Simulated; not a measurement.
# Cs2Au: a trial structure relaxed, part 3 of 3

Aim: relax Cs2Au from this start, Cu2Sb type (P4/nmm, No. 129), and see where it ends.

DFT PBE, scalar-relativistic, plane waves, PAW. The steps go on from the part before.

## Step 4: The relaxation

input.yaml reads:

```yaml
crystal:
  lattice:
    - [5.9401566733, 0.0, 0.0]
    - [0.0, 5.9401566733, 0.0]
    - [0.0, 0.0, 9.4715992952]
  atoms:
    - { symbol: Cs, position: [0.0, 0.0, 0.0] }
    - { symbol: Cs, position: [0.5, 0.5, 0.0] }
    - { symbol: Cs, position: [0.0, 0.5, 0.383631568] }
    - { symbol: Cs, position: [0.5, 0.0, 0.616368432] }
    - { symbol: Au, position: [0.0, 0.5, 0.7670292047] }
    - { symbol: Au, position: [0.5, 0.0, 0.2329707953] }
basis:
  ecutwfc: 420
kpoints:
  mp_grid: { grid: [6, 6, 4] }
hamiltonian:
  xc: pbe
scf:
  occupations: { method: gaussian, width: 0.1 }
output:
  forces: true
  stress: true
  eigenvalues: true
relax:
  adjacent_minimum: "off"
  f_tol: 0.01
  max_steps: 80
  cell: { stress_tol: 0.05 }
```

The run is started by

```console
> dft run input.yaml --threads 1 --pin off --max-ram 2560MiB --backend cpu --events-out ev --progress --plain --runs-dir out
```

The program printed:

```text
Warning: RAYON_NUM_THREADS=1 ignored (pool sized by the plan → 1); use --threads N
Engine: dft, aarch64-unknown-linux-gnu
Pseudopotentials: kind: paw
Pseudopotential: Cs, paw, valence charge 9, recommended cutoff 420 eV (normal), Cs.paw
Pseudopotential: Au, paw, valence charge 19, recommended cutoff 420 eV (normal), Au.paw
Functional definition: PBE
  parameter kappa = 0.804
  parameter beta = 0.06672455060314922
  exchange = pbe_x(kappa = kappa, mu = beta*pi^2/3)
  correlation = pbe_c(beta = beta)
Crystal: 6 atoms, lattice volume = 334.210 Å³
Basis set: ecut = 420 eV, 6503 PW (Γ), exchange–correlation on 80×80×128 points (8 copies of the dense FFT grid, shifted against one another)
Bands: 45, of which v1, the nominal top of the filled ones, is band 37 counted from 1 (36 counted from 0)
Symmetry: 16 space group operations
Space group: P4/nmm (ITA 129), of the structure as read, at distance tolerance 6.9e-5 Å
k-points: 30 of 144
Non-local potential: Cs, projectors of the file, l = 0: 3, l = 1: 2, l = 2: 2, l = 3: 2
Non-local potential: Au, projectors of the file, l = 0: 3, l = 1: 2, l = 2: 2, l = 3: 1
PAW form: soft (Blöchl's): semilocal exchange-correlation on the pseudo side does not see the compensation charge
PAW one-centre angular grid: Cs, 194 points (default); XC on 64 Gauss nodes
PAW one-centre angular grid: Au, 590 points (default); XC on 64 Gauss nodes
Initial density: superposition of atomic densities (neutral atoms: chi_scale 0, normalization atom), corrected by the library's trained network
Initial wavefunctions: pseudopotential atomic-orbital guess
Functional: x = pbe(κ = 0.804, μ = 0.2195149727645171), c = pbe(β = 0.06672455060314922)
SCF iter   1: F=—  HF=-48982.731575 eV  |F-HF|=—  |Δ(HF+E_count)|=         —  Δρ=1.60e-3  dr2=1.44e-2  ethr=1.77e-3  ⟨swp⟩=9.9  Hψ=6274  notcnv=0
preconditioner: auto → LDOS  [metal: Δε(μ)=0.031 eV  Ē_g=7.945 eV  σ=0.100 eV  W_gap=0.17  n_scr=50 (ndim 8)  ℏωp=14.4 eV  f_vac=0.032  D(μ)=7.84/eV (n_scr^D=46)  β→1.0]
SCF iter   2: F=—  HF=-48982.737031 eV  |F-HF|=—  |Δ(HF+E_count)|=   5.46e-3  Δρ=1.47e-3  dr2=1.24e-2  ethr=1.95e-5  ⟨swp⟩=2.2  Hψ=2660  notcnv=0  defer=2
SCF iter   3: F=—  HF=-48982.735469 eV  |F-HF|=—  |Δ(HF+E_count)|=   1.56e-3  Δρ=1.05e-3  dr2=5.04e-3  ethr=1.67e-5  ⟨swp⟩=2.0  Hψ=2312  notcnv=0  defer=2
SCF iter   4: F=—  HF=-48982.735359 eV  |F-HF|=—  |Δ(HF+E_count)|=   1.09e-4  Δρ=3.80e-4  dr2=8.46e-4  ethr=6.80e-6  ⟨swp⟩=2.0  Hψ=1641  notcnv=0  defer=2
SCF iter   5: F=—  HF=-48982.735338 eV  |F-HF|=—  |Δ(HF+E_count)|=   2.11e-5  Δρ=9.65e-5  dr2=1.21e-4  ethr=1.14e-6  ⟨swp⟩=2.2  Hψ=2006  notcnv=0  defer=2
SCF iter   6: F=—  HF=-48982.735335 eV  |F-HF|=—  |Δ(HF+E_count)|=   3.11e-6  Δρ=4.56e-5  dr2=1.88e-5  ethr=1.63e-7  ⟨swp⟩=2.0  Hψ=1718  notcnv=0  defer=2
SCF iter   7: F=—  HF=-48982.735271 eV  |F-HF|=—  |Δ(HF+E_count)|=   6.39e-5  Δρ=2.32e-5  dr2=4.86e-6  ethr=2.54e-8  ⟨swp⟩=2.6  Hψ=2328  notcnv=0  defer=2
SCF iter   8: F=—  HF=-48982.735271 eV  |F-HF|=—  |Δ(HF+E_count)|=   3.54e-7  Δρ=6.35e-6  dr2=2.40e-7  ethr=6.57e-9  ⟨swp⟩=2.0  Hψ=1662  notcnv=0  defer=2
SCF iter   9: F=-48982.735271 eV  HF=-48982.735271 eV  |F-HF|=2.71e-9  |Δ(HF+E_count)|=   1.80e-7  Δρ=2.25e-6  dr2=5.07e-8  ethr=1.35e-10  ⟨swp⟩=12.1  Hψ=6644  notcnv=0
SCF 1 converged in 9 iterations: F = -48982.735271 eV  dr2 = 5.07e-8
relax step   1: F+E_penalty+E_count = -48982.73527109 eV  Δ(F+E_penalty+E_count) = +0.000e0 eV  max|allowed force component| = 4.283e-2 eV/Å  Δτ_max = 0.0000 Å  P = +0.011 GPa  Ω = 334.210 Å³  (9 SCF iters, dr2 threshold 1.00e-7 eV, accepted)
Crystal: 6 atoms, lattice volume = 334.201 Å³
Initial density: handed on by an earlier stage of this run
Initial wavefunctions: those handed on with the density
iter 1 solved again at ethr=6.53e-6 eV; its pass at ethr=3.10e-3 eV (dr2=4.83e-3 eV) is discarded
SCF iter   1: F=—  HF=-48982.737282 eV  |F-HF|=—  |Δ(HF+E_count)|=         —  Δρ=8.06e-4  dr2=5.65e-3  ethr=6.53e-6  ⟨swp⟩=2.2  Hψ=5476  notcnv=0
preconditioner: auto → LDOS  [metal: Δε(μ)=0.043 eV  Ē_g=7.950 eV  σ=0.100 eV  W_gap=0.24  n_scr=50 (ndim 8)  ℏωp=14.4 eV  f_vac=0.037  D(μ)=7.71/eV (n_scr^D=46)  β→1.0]
SCF iter   2: F=—  HF=-48982.737162 eV  |F-HF|=—  |Δ(HF+E_count)|=   1.20e-4  Δρ=7.84e-4  dr2=4.21e-3  ethr=6.53e-6  ⟨swp⟩=2.0  Hψ=2409  notcnv=0
SCF iter   3: F=—  HF=-48982.736117 eV  |F-HF|=—  |Δ(HF+E_count)|=   1.05e-3  Δρ=8.58e-5  dr2=8.56e-5  ethr=5.69e-6  ⟨swp⟩=2.0  Hψ=1730  notcnv=0
SCF iter   4: F=—  HF=-48982.736051 eV  |F-HF|=—  |Δ(HF+E_count)|=   6.64e-5  Δρ=7.54e-5  dr2=4.73e-5  ethr=1.16e-7  ⟨swp⟩=2.0  Hψ=1823  notcnv=0
SCF iter   5: F=—  HF=-48982.736045 eV  |F-HF|=—  |Δ(HF+E_count)|=   5.75e-6  Δρ=4.45e-5  dr2=1.48e-5  ethr=6.40e-8  ⟨swp⟩=2.0  Hψ=2383  notcnv=0
SCF iter   6: F=—  HF=-48982.736043 eV  |F-HF|=—  |Δ(HF+E_count)|=   1.77e-6  Δρ=1.43e-5  dr2=1.17e-6  ethr=2.00e-8  ⟨swp⟩=2.0  Hψ=1744  notcnv=0
SCF iter   7: F=-48982.736044 eV  HF=-48982.736044 eV  |F-HF|=1.96e-8  |Δ(HF+E_count)|=   3.79e-7  Δρ=3.71e-6  dr2=9.91e-8  ethr=1.55e-10  ⟨swp⟩=5.8  Hψ=6232  notcnv=0
SCF 2 converged in 7 iterations: F = -48982.736044 eV  dr2 = 9.91e-8
relax step   2: F+E_penalty+E_count = -48982.73604356 eV  Δ(F+E_penalty+E_count) = -7.725e-4 eV  max|allowed force component| = 3.528e-2 eV/Å  Δτ_max = 0.0081 Å  P = +0.018 GPa  Ω = 334.201 Å³  energy of the carried Pulay correction = +3.028e-7 eV  (7 SCF iters, dr2 threshold 1.15e-7 eV, accepted)
Crystal: 6 atoms, lattice volume = 335.051 Å³
Basis set: ecut = 420 eV, 6495 PW (Γ), exchange–correlation on 80×80×128 points (8 copies of the dense FFT grid, shifted against one another)
iter 1 solved again at ethr=7.76e-5 eV; its pass at ethr=3.10e-3 eV (dr2=5.74e-2 eV) is discarded
SCF iter   1: F=—  HF=-48982.752783 eV  |F-HF|=—  |Δ(HF+E_count)|=         —  Δρ=3.08e-3  dr2=6.80e-2  ethr=7.76e-5  ⟨swp⟩=2.1  Hψ=5431  notcnv=0
preconditioner: auto → LDOS  [metal: Δε(μ)=0.024 eV  Ē_g=7.948 eV  σ=0.100 eV  W_gap=0.14  n_scr=50 (ndim 8)  ℏωp=14.3 eV  f_vac=0.036  D(μ)=7.54/eV (n_scr^D=46)  β→1.0]
SCF iter   2: F=—  HF=-48982.752384 eV  |F-HF|=—  |Δ(HF+E_count)|=   3.98e-4  Δρ=2.90e-3  dr2=5.86e-2  ethr=7.76e-5  ⟨swp⟩=2.0  Hψ=2579  notcnv=0
SCF iter   3: F=—  HF=-48982.737835 eV  |F-HF|=—  |Δ(HF+E_count)|=   1.45e-2  Δρ=2.99e-4  dr2=7.94e-4  ethr=7.76e-5  ⟨swp⟩=2.0  Hψ=1728  notcnv=0
SCF iter   4: F=—  HF=-48982.737824 eV  |F-HF|=—  |Δ(HF+E_count)|=   1.19e-5  Δρ=2.99e-4  dr2=6.37e-4  ethr=1.07e-6  ⟨swp⟩=2.0  Hψ=2407  notcnv=0
SCF iter   5: F=—  HF=-48982.737727 eV  |F-HF|=—  |Δ(HF+E_count)|=   9.64e-5  Δρ=1.15e-4  dr2=1.51e-4  ethr=8.61e-7  ⟨swp⟩=2.0  Hψ=1730  notcnv=0
SCF iter   6: F=—  HF=-48982.737716 eV  |F-HF|=—  |Δ(HF+E_count)|=   1.11e-5  Δρ=4.86e-5  dr2=1.34e-5  ethr=2.04e-7  ⟨swp⟩=2.0  Hψ=1748  notcnv=0
SCF iter   7: F=—  HF=-48982.737693 eV  |F-HF|=—  |Δ(HF+E_count)|=   2.31e-5  Δρ=1.05e-5  dr2=9.69e-7  ethr=1.81e-8  ⟨swp⟩=2.0  Hψ=1752  notcnv=0
SCF iter   8: F=—  HF=-48982.737693 eV  |F-HF|=—  |Δ(HF+E_count)|=   3.29e-7  Δρ=5.45e-6  dr2=1.89e-7  ethr=1.31e-9  ⟨swp⟩=2.0  Hψ=2056  notcnv=0
SCF iter   9: F=-48982.737693 eV  HF=-48982.737693 eV  |F-HF|=3.72e-9  |Δ(HF+E_count)|=   2.74e-9  Δρ=1.53e-6  dr2=1.58e-8  ethr=1.05e-10  ⟨swp⟩=7.1  Hψ=5769  notcnv=0
SCF 3 converged in 9 iterations: F = -48982.737693 eV  dr2 = 1.58e-8
relax step   3: F+E_penalty+E_count = -48982.73769334 eV  Δ(F+E_penalty+E_count) = -1.650e-3 eV  max|allowed force component| = 2.699e-3 eV/Å  Δτ_max = 0.0329 Å  P = +0.021 GPa  Ω = 335.051 Å³  energy of the carried Pulay correction = -3.033e-5 eV  (9 SCF iters, dr2 threshold 7.78e-8 eV, accepted)
Initial wavefunctions: pseudopotential atomic-orbital guess (no wavefunctions were taken with the density)
iter 1 solved again at ethr=2.02e-6 eV; its pass at ethr=3.10e-3 eV (dr2=1.49e-3 eV) is discarded
SCF iter   1: F=—  HF=-48982.737258 eV  |F-HF|=—  |Δ(HF+E_count)|=         —  Δρ=5.87e-5  dr2=2.76e-7  ethr=2.02e-6  ⟨swp⟩=3.1  Hψ=9216  notcnv=0
eigensolver tolerance schedule: the retry pair's looser diagonalisation over-reported the residual by 5414.33 of it (diagonalisation noise at an unbounded share of the residual, at the tolerance the schedule requests for it); recorded, not acted on — ethr = c·dr2/N_el stays at c = 1.0e-1
preconditioner: auto → LDOS  [metal: Δε(μ)=0.024 eV  Ē_g=7.949 eV  σ=0.100 eV  W_gap=0.13  n_scr=50 (ndim 8)  ℏωp=14.3 eV  f_vac=0.032  D(μ)=7.58/eV (n_scr^D=46)  β→1.0]
SCF iter   2: F=—  HF=-48982.737725 eV  |F-HF|=—  |Δ(HF+E_count)|=   4.67e-4  Δρ=2.14e-6  dr2=1.96e-8  ethr=3.73e-10  ⟨swp⟩=3.2  Hψ=3182  notcnv=0
SCF iter   3: F=—  HF=-48982.737725 eV  |F-HF|=—  |Δ(HF+E_count)|=   1.28e-9  Δρ=8.11e-7  dr2=4.19e-9  ethr=2.64e-11  ⟨swp⟩=2.0  Hψ=2231  notcnv=0
SCF iter   4: F=—  HF=-48982.737725 eV  |F-HF|=—  |Δ(HF+E_count)|=   1.84e-9  Δρ=6.00e-7  dr2=2.83e-9  ethr=5.66e-12  ⟨swp⟩=2.0  Hψ=2230  notcnv=0
SCF iter   5: F=—  HF=-48982.737725 eV  |F-HF|=—  |Δ(HF+E_count)|=  1.02e-10  Δρ=6.66e-7  dr2=1.78e-9  ethr=3.82e-12  ⟨swp⟩=2.0  Hψ=2405  notcnv=0
SCF iter   6: F=—  HF=-48982.737725 eV  |F-HF|=—  |Δ(HF+E_count)|=  1.02e-10  Δρ=2.35e-7  dr2=2.49e-10  ethr=2.41e-12  ⟨swp⟩=2.0  Hψ=1715  notcnv=0
SCF iter   7: F=-48982.737725 eV  HF=-48982.737725 eV  |F-HF|=2.18e-11  |Δ(HF+E_count)|=  7.28e-12  Δρ=6.60e-8  dr2=2.39e-11  ethr=1.00e-12  ⟨swp⟩=5.8  Hψ=6011  notcnv=0
SCF 4 converged in 7 iterations: F = -48982.737725 eV  dr2 = 2.39e-11
relax step   4: F+E_penalty+E_count = -48982.73772474 eV  Δ(F+E_penalty+E_count) = -3.140e-5 eV  max|allowed force component| = 2.693e-3 eV/Å  Δτ_max = 0.0000 Å  P = +0.021 GPa  Ω = 335.051 Å³  stress off target by 2.83e-2 GPa  SCF on the basis re-selected at this cell (its energy is not comparable with the rows above)  (7 SCF iters)
basis re-selected at this cell: Δ(F+E_penalty+E_count) = -3.140e-5 eV, ΔP = -0.000 GPa vs the last step (what re-selecting the basis moved, of the pressure what is left beyond the Pulay correction that the steps carried, after the strain that the cell walked since its last selection, with what the two solves' SCF thresholds leave and, on support functions, any second-order correction that the steps lacked; it is no measure of the basis error at this ecutwfc). This SCF's stress stands 2.83e-2 GPa from its target on what of the cell is left free (relax.cell.stress_tol is 5.00e-2 GPa) and its largest allowed force component is 2.69e-3 eV/Å (relax.f_tol is 1.00e-2 eV/Å): within both
SCF converged after 7 iterations
Free energy (F): -48982.737725 eV
Harris-Foulkes:  -48982.737725 eV  (|F-HF|=2.18e-11)
Internal energy: -48982.699805 eV  (E = F + TS)
E sigma→0 (E₀):  -48982.718765 eV
Entropy (-TS):   -0.037920 eV (-6.320 meV/atom)
Fermi energy:    5.768314 eV
--- Per-component energies (eV) ---
  E_band       = -1186.953227
  E_kinetic    = 1782.415596
  E_local      = -8681.967732  (includes V_loc(G=0)·N_el)
  E_nonlocal   = 267.074932
  E_hartree    = 3654.687688
  E_xc         = -1151.778746
  E_vxc        = -1053.692222  (∫ρ·V_xc dr)
  E_paw        = -39681.457792  (= ΣΔE_a)
  E_vpaw       = -810.161819  (= ΣTr[D̂ρ^β])
  E_aug_tail   = 0.002842  (compensation charges beyond the density's cutoff)
  E_ewald      = -5171.676592
  E_smearing   = -0.037920  (= −TS)
  E_closure    = -0.000000  (closes the sum)
  Σ components = -48982.737725   (vs F -48982.737725, Δ=0.00e0)
--- Forces (eV/Å), atoms counted from 1 ---
  atom   1  Cs     0.00000000    -0.00000000     0.00000000
  atom   2  Cs    -0.00000000     0.00000000     0.00000000
  atom   3  Cs     0.00000000     0.00000000    -0.00269328
  atom   4  Cs     0.00000000    -0.00000000     0.00269328
  atom   5  Au     0.00000000    -0.00000000     0.00108131
  atom   6  Au    -0.00000000     0.00000000    -0.00108131
  max |Σ_I F_I| component: 2.17e-19 eV/Å
--- Stress (GPa, compression-positive) ---
        0.017118      -0.000000      -0.000000
       -0.000000       0.017118       0.000000
       -0.000000       0.000000       0.028306
  P = ⅓ Tr σ = 0.0208 GPa (0.208 kbar)
--- Band table (eV; the first three rows and the last of 30) ---
  k-point 0: bands = ["-99.1947", "-99.1947", "-50.6551", "-50.6551", "-50.6316", "-50.6316", "-50.6316", "-50.6316", "-17.7692", "-17.7413", "-17.5698", "-17.4539", "-4.7646", "-4.7646", "-4.7190", "-4.6424", "-4.6195", "-4.6195", "-4.4840", "-4.4840", "-4.3435", "-4.2585", "-4.0922", "-4.0922", "2.0738", "2.1304", "2.1824", "2.1875", "2.2056", "2.2056", "2.2060", "2.2413", "2.2591", "2.2591", "2.2863", "2.8495", "5.4779", "6.2378", "6.6773", "6.6773", "6.8477", "7.4598", "7.7299", "7.8739", "8.1496"]
  k-point 1: bands = ["-99.1947", "-99.1947", "-50.6551", "-50.6551", "-50.6316", "-50.6316", "-50.6316", "-50.6316", "-17.7687", "-17.7418", "-17.5698", "-17.4539", "-4.7573", "-4.7573", "-4.7237", "-4.6357", "-4.6357", "-4.6162", "-4.4746", "-4.4746", "-4.3694", "-4.2586", "-4.0925", "-4.0925", "2.1358", "2.1594", "2.1921", "2.2055", "2.2055", "2.2085", "2.2163", "2.2387", "2.2563", "2.2563", "2.2823", "2.7748", "5.3776", "5.9628", "6.7873", "6.7873", "6.9107", "7.2931", "7.7365", "7.9709", "7.9709"]
  k-point 2: bands = ["-99.1947", "-99.1947", "-50.6551", "-50.6551", "-50.6316", "-50.6316", "-50.6316", "-50.6316", "-17.7681", "-17.7425", "-17.5698", "-17.4539", "-4.7483", "-4.7483", "-4.7270", "-4.6524", "-4.6524", "-4.5852", "-4.4664", "-4.4664", "-4.4013", "-4.2586", "-4.0929", "-4.0929", "2.1498", "2.1769", "2.1972", "2.2053", "2.2053", "2.2115", "2.2357", "2.2534", "2.2534", "2.2779", "2.3749", "2.6330", "5.3569", "5.6374", "6.9446", "6.9446", "6.9879", "7.4038", "7.7174", "7.7174", "7.7433"]
  k-point 29: bands = ["-99.1947", "-99.1947", "-50.6551", "-50.6551", "-50.6316", "-50.6316", "-50.6316", "-50.6316", "-17.7534", "-17.7534", "-17.5111", "-17.5111", "-4.9221", "-4.9221", "-4.7397", "-4.7397", "-4.5582", "-4.5582", "-4.4802", "-4.4802", "-4.3226", "-4.3226", "-4.0160", "-4.0160", "2.1675", "2.1675", "2.1965", "2.1965", "2.2112", "2.2112", "2.2177", "2.2177", "2.2715", "2.2715", "2.8795", "2.8795", "5.8598", "5.8598", "6.9799", "6.9799", "7.0248", "7.0248", "7.7643", "7.7643", "8.1450"]
--- Relaxed structure (3 steps of the walk, 3 accepted, 1 SCFs on fresh bases) ---
  F+E_penalty+E_count = -48982.73772474 eV   max|allowed force component| = 2.693e-3 eV/Å   (the final SCF, on the basis selected at the relaxed cell)
  cell:  # Å, volume = 335.0506 Å³
    - [5.930076277654694, 1.3909530331844863e-34, 3.7993624517539217e-35]
    - [1.3909530331844863e-34, 5.930076277654694, -1.4424698121913193e-34]
    - [-5.13397956662204e-36, -2.300022845846674e-34, 9.527739484709413]
  atoms:
    - { symbol: Cs, position: [3.1913500050646846e-34, -3.377313319732454e-37, -4.066747091725587e-35] }
    - { symbol: Cs, position: [0.5, 0.5, 5.083433864656983e-35] }
    - { symbol: Cs, position: [4.97710442287322e-34, 0.5, 0.3844271777831919] }
    - { symbol: Cs, position: [0.5, 1.6886566598662231e-37, 0.6155728222168082] }
    - { symbol: Au, position: [-7.941119025103415e-34, 0.5, 0.7713481786113536] }
    - { symbol: Au, position: [0.5, 1.6886566598662632e-37, 0.22865182138864648] }
```

Run time: 2.3 min. Hardware: 1 thread of Arm Neoverse V1, shared host; peak memory 0.69 GiB.

Step by step:

```csv
step,E - E(step 1) (eV/cell),largest force component (eV/Å),pressure (GPa),volume (Å³)
1,0.0000,0.0428,0.01,334.21
2,-0.0008,0.0353,0.02,334.20
3,-0.0024,0.0027,0.02,335.05
4,-0.0025,0.0027,0.02,335.05
```

Step 1 is the start. Step 4 repeats the geometry before it on a plane-wave basis chosen anew for that cell, so its energy need not be comparable with the rows above.

|  | before | after | change |
| --- | --- | --- | --- |
| a (Å) | 5.940 | 5.930 | -0.2 % |
| b (Å) | 5.940 | 5.930 | -0.2 % |
| c (Å) | 9.472 | 9.528 | +0.6 % |
| volume (Å³/atom) | 55.70 | 55.84 | +0.3 % |
| shortest distance (Å) | 3.631 | 3.679 | +1.3 % |
| space group (0.01 Å) | P4/nmm | P4/nmm | same |

The run keeps the 16 symmetry operations of the start, so it could not have lowered the symmetry.

## Step 5: Variant: basis.precision f64, scf.algorithm direct_min, eigensolver.kind davidson

input.yaml reads:

```yaml
crystal:
  lattice:
    - [5.9300762777, 0.0, 0.0]
    - [0.0, 5.9300762777, 0.0]
    - [0.0, 0.0, 9.5277394847]
  atoms:
    - { symbol: Cs, position: [0.0, 0.0, 0.0] }
    - { symbol: Cs, position: [0.5, 0.5, 0.0] }
    - { symbol: Cs, position: [0.0, 0.5, 0.3844271778] }
    - { symbol: Cs, position: [0.5, 0.0, 0.6155728222] }
    - { symbol: Au, position: [0.0, 0.5, 0.7713481786] }
    - { symbol: Au, position: [0.5, 0.0, 0.2286518214] }
basis:
  ecutwfc: 420
  precision: f64
kpoints:
  mp_grid: { grid: [6, 6, 4] }
hamiltonian:
  xc: pbe
scf:
  occupations: { method: gaussian, width: 0.1 }
  algorithm: direct_min
  eigensolver: { kind: davidson }
output:
  forces: true
  eigenvalues: true
  stress: true
```

The run is started by

```console
> dft run input.yaml --threads 1 --pin off --max-ram 2560MiB --backend cpu --events-out ev --progress --plain --runs-dir out
```

The program printed, cut to the lines that bear on the results:

```text
Warning: RAYON_NUM_THREADS=1 ignored (pool sized by the plan → 1); use --threads N
[...]
[... 4 set-up lines as earlier in the session ...]
[...]
Crystal: 6 atoms, lattice volume = 335.051 Å³
[...]
  atom   3  Cs     0.00000000     0.00000000    -0.00268848
  atom   4  Cs     0.00000000     0.00000000     0.00268848
  atom   5  Au     0.00000000     0.00000000     0.00122492
  atom   6  Au     0.00000000     0.00000000    -0.00122492
[...]
--- Stress (GPa, compression-positive) ---
        0.017143       0.000000       0.000000
        0.000000       0.017143       0.000000
        0.000000       0.000000       0.028308
  P = ⅓ Tr σ = 0.0209 GPa (0.209 kbar)
--- Band table (eV; the first three rows and the last of 30) ---
[...]
```

Wall time 2 min (1 thread of Arm Neoverse V1, shared host); peak memory 1.1 GiB.

| run | ending | energy change | pressure (GPa) | gap (eV) | force (eV/Å) | cycles | time |
| --- | --- | --- | --- | --- | --- | --- | --- |
| step 4 | converged | 0 | 0.0 | 0.00 | 0.00 | - | 2.3 min |
| variant | converged | 0.0 meV/atom | 0.0 | 0.00 | 0.00 | 7 | 2 min |

With the changed arithmetic precision and solver the energy agrees within 0.5 meV/atom.

## Step 6: Results

What follows sums up all 3 parts. Changes of volume or cell count from the first structure of part 1.

Formation energies count from the elements, computed with the same settings in runs not shown here.

| quantity | value |
| --- | --- |
| cell | a = 5.930 Å, b = 5.930 Å, c = 9.528 Å, α = 90.00°, β = 90.00°, γ = 90.00° |
| space group | P4/nmm (No. 129) |
| volume | 55.84 Å³/atom |
| gap on the mesh | none (metal) |
| formation energy from the elements | -0.168 eV/atom |

In words: The space group stayed P4/nmm, and from the first guess the volume went from 33.71 to 55.84 Å³/atom. With -0.17 eV/atom it lies under the elements, which doesn't yet make it stable against other compounds of them. Spin-orbit coupling is left out for Au.
